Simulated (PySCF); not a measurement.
# One shape, several levels: AlCNClOF (SMILES O=C=[N][Al]([F])[Cl])

Wanted: a comparison of 6 runs (HF/3-21G, B3LYP/6-31G*, BLYP/cc-pVDZ, M06-2X/cc-pVDZ, TPSS/cc-pVDZ, r2SCAN/cc-pVDZ) of AlCNClOF. Input form: a Python script.

The results are computed with PySCF 2.14.0.

2 further runs of the same task are left out: 2 set aside as unsound or not needed.

**1. The system as given**

AlCNClOF: 6 atoms, total charge 0, spin state singlet. As SMILES, `O=C=[N][Al]([F])[Cl]`. The shape is that of a PBE0-D4/def2-TZVP optimisation. This is one conformer, not always the lowest.

Bond lengths: O1–C2 1.162 Å, C2–N3 1.197 Å, N3–Al4 1.741 Å, Al4–F5 1.632 Å, Al4–Cl6 2.064 Å. Angles: O1–C2–N3 179.5°, C2–N3–Al4 174.7°, N3–Al4–F5 119.2°, N3–Al4–Cl6 121.4°, F5–Al4–Cl6 119.4°.

**2. The energy at HF/3-21G (run 1)**

run.py reads:

```python
# O=C=[N][Al]([F])[Cl]
from pyscf import gto, scf

system = gto.M(
    atom='''
O     -3.261667    -0.569374     4.448226
C     -1.954922    -0.462416     2.686435
N     -0.607358    -0.370953     0.872676
Al     1.312982     0.062550    -1.763870
F      2.606310    -2.396551    -3.103686
Cl     1.984212     3.615802    -3.227274
''',
    spin=0,
    unit='bohr',
    basis='3-21g',
    max_memory=1860,
    verbose=3,
)

calc0 = scf.RHF(system)
calc0.conv_tol = 1e-10
calc0.kernel()
if not calc0.converged:
    calc0 = calc0.newton().run(calc0.mo_coeff, calc0.mo_occ)

energy = calc0.e_tot
print('Final energy', energy)
```

Command:

```bash
OMP_NUM_THREADS=1 python run.py
```

The program printed:

```text
converged SCF energy = -963.261540858069
Final energy -963.2615408580691
```

It took 0.72 s on 1 thread of Arm Neoverse V2, shared host; peak memory 0.11 GiB.

**3. A single-point energy at B3LYP/6-31G(d) (spherical functions) (run 2)**

start.xyz reads:

```xyz
6
CAlClFNO
O     -1.726000    -0.301300     2.353900
C     -1.034500    -0.244700     1.421600
N     -0.321400    -0.196300     0.461800
Al     0.694800     0.033100    -0.933400
F      1.379200    -1.268200    -1.642400
Cl     1.050000     1.913400    -1.707800
```

run.py reads:

```python
# O=C=[N][Al]([F])[Cl]
from pyscf import gto, dft

mol = gto.M(
    atom='start.xyz',
    basis='6-31g*',
    verbose=3,
    max_memory=1860,
)

mf = dft.RKS(mol, xc='b3lyp')
mf.conv_tol = 1e-10
mf.grids.level = 5
mf.kernel()
if not mf.converged:
    mf = mf.newton().run(mf.mo_coeff, mf.mo_occ)

energy = mf.e_tot
print(f'total energy: {energy:.8f} hartree')
```

Command:

```bash
OMP_NUM_THREADS=1 python run.py
```

The program printed:

```text
converged SCF energy = -970.743594762474
total energy: -970.74359476 hartree
```

Run time: 21 s. Hardware: 1 thread of Arm Neoverse V2, shared host; peak memory 0.47 GiB.

**4. The energy at BLYP/cc-pVDZ (run 3)**

calc.py reads:

```python
from pyscf import gto, dft

mol = gto.Mole()
mol.atom = [
    ('O', (-1.726000, -0.301300, 2.353900)),
    ('C', (-1.034500, -0.244700, 1.421600)),
    ('N', (-0.321400, -0.196300, 0.461800)),
    ('Al', (0.694800, 0.033100, -0.933400)),
    ('F', (1.379200, -1.268200, -1.642400)),
    ('Cl', (1.050000, 1.913400, -1.707800)),
]
mol.basis = 'cc-pvdz'
mol.spin = 0
mol.max_memory = 1860
mol.verbose = 3
mol.build()

myscf = dft.RKS(mol, xc='blyp')
myscf.grids.level = 5
myscf.conv_tol = 1e-10
myscf.kernel()
if not myscf.converged:
    myscf = myscf.newton().run(myscf.mo_coeff, myscf.mo_occ)

e_final = myscf.e_tot
print('E = %.10f Eh' % e_final)
```

Command:

```bash
OMP_NUM_THREADS=1 python calc.py
```

The program printed:

```text
converged SCF energy = -970.72667373466
E = -970.7266737347 Eh
```

Wall time 24 s (1 thread of Arm Neoverse V2, shared host); peak memory 0.47 GiB.

Runs 4 to 5 aren't shown in full; the table further down has their settings and results.

**5. A single-point energy at r2SCAN/cc-pVDZ (run 6)**

input.py reads:

```python
from pyscf import gto, dft

mol = gto.M(
    atom=[
    ('O', (-1.726000, -0.301300, 2.353900)),
    ('C', (-1.034500, -0.244700, 1.421600)),
    ('N', (-0.321400, -0.196300, 0.461800)),
    ('Al', (0.694800, 0.033100, -0.933400)),
    ('F', (1.379200, -1.268200, -1.642400)),
    ('Cl', (1.050000, 1.913400, -1.707800)),
],
    verbose=4,
    max_memory=1860,
    spin=0,
    basis='cc-pvdz',
)

mf = dft.RKS(mol, xc='r2scan')
mf.grids.level = 5
mf.conv_tol = 1e-10
mf.kernel()
if not mf.converged:
    mf = mf.newton().run(mf.mo_coeff, mf.mo_occ)

energy = mf.e_tot
print('E(%s) = %.9f' % ('R2SCAN', energy))
```

Command:

```bash
OMP_NUM_THREADS=1 python input.py
```

The program printed:

```text
PySCF version 2.14.0

[... 81 lines left out ...]
converged SCF energy = -970.591796024315
E(R2SCAN) = -970.591796024
```

Wall time 44 s (1 thread of Arm Neoverse V2, shared host); peak memory 0.51 GiB.

**6. The series**

```tsv
run	level	integration grid	energy (Eh)	dipole moment (D)	HOMO energy (eV)	LUMO energy (eV)	wall time
1	HF/3-21G	–	-963.261541	0.43	-12.41	1.76	0.72 s
2	B3LYP/6-31G* (spherical functions)	5	-970.743595	0.32	-8.68	-1.27	21 s
3	BLYP/cc-pVDZ	5	-970.726674	0.43	-7.29	-1.73	24 s
4	M06-2X/cc-pVDZ	5	-970.644110	0.52	-10.37	-0.46	43 s
5	TPSS/cc-pVDZ	5	-970.833709	0.38	-7.58	-1.66	47 s
6	r2SCAN/cc-pVDZ	5	-970.591796	0.42	-7.91	-1.48	44 s
```

**7. Results**

```
            quantity          value
 run 6: total energy  -970.59180 Eh
run 6: dipole moment         0.42 D
  run 6: HOMO energy       -7.91 eV
  run 6: LUMO energy       -1.48 eV
run 6: HOMO–LUMO gap        6.43 eV
```

What this shows: The dipole moment (its size) runs from 0.32 D (B3LYP/6-31G*) to 0.52 D (M06-2X/cc-pVDZ). The two ends differ in method and basis. The HOMO–LUMO gap runs from 5.57 eV (BLYP/cc-pVDZ) to 14.16 eV (HF/3-21G). Totals of different functionals can't be ranked against each other. All runs together took 3 min, the longest 47 s.
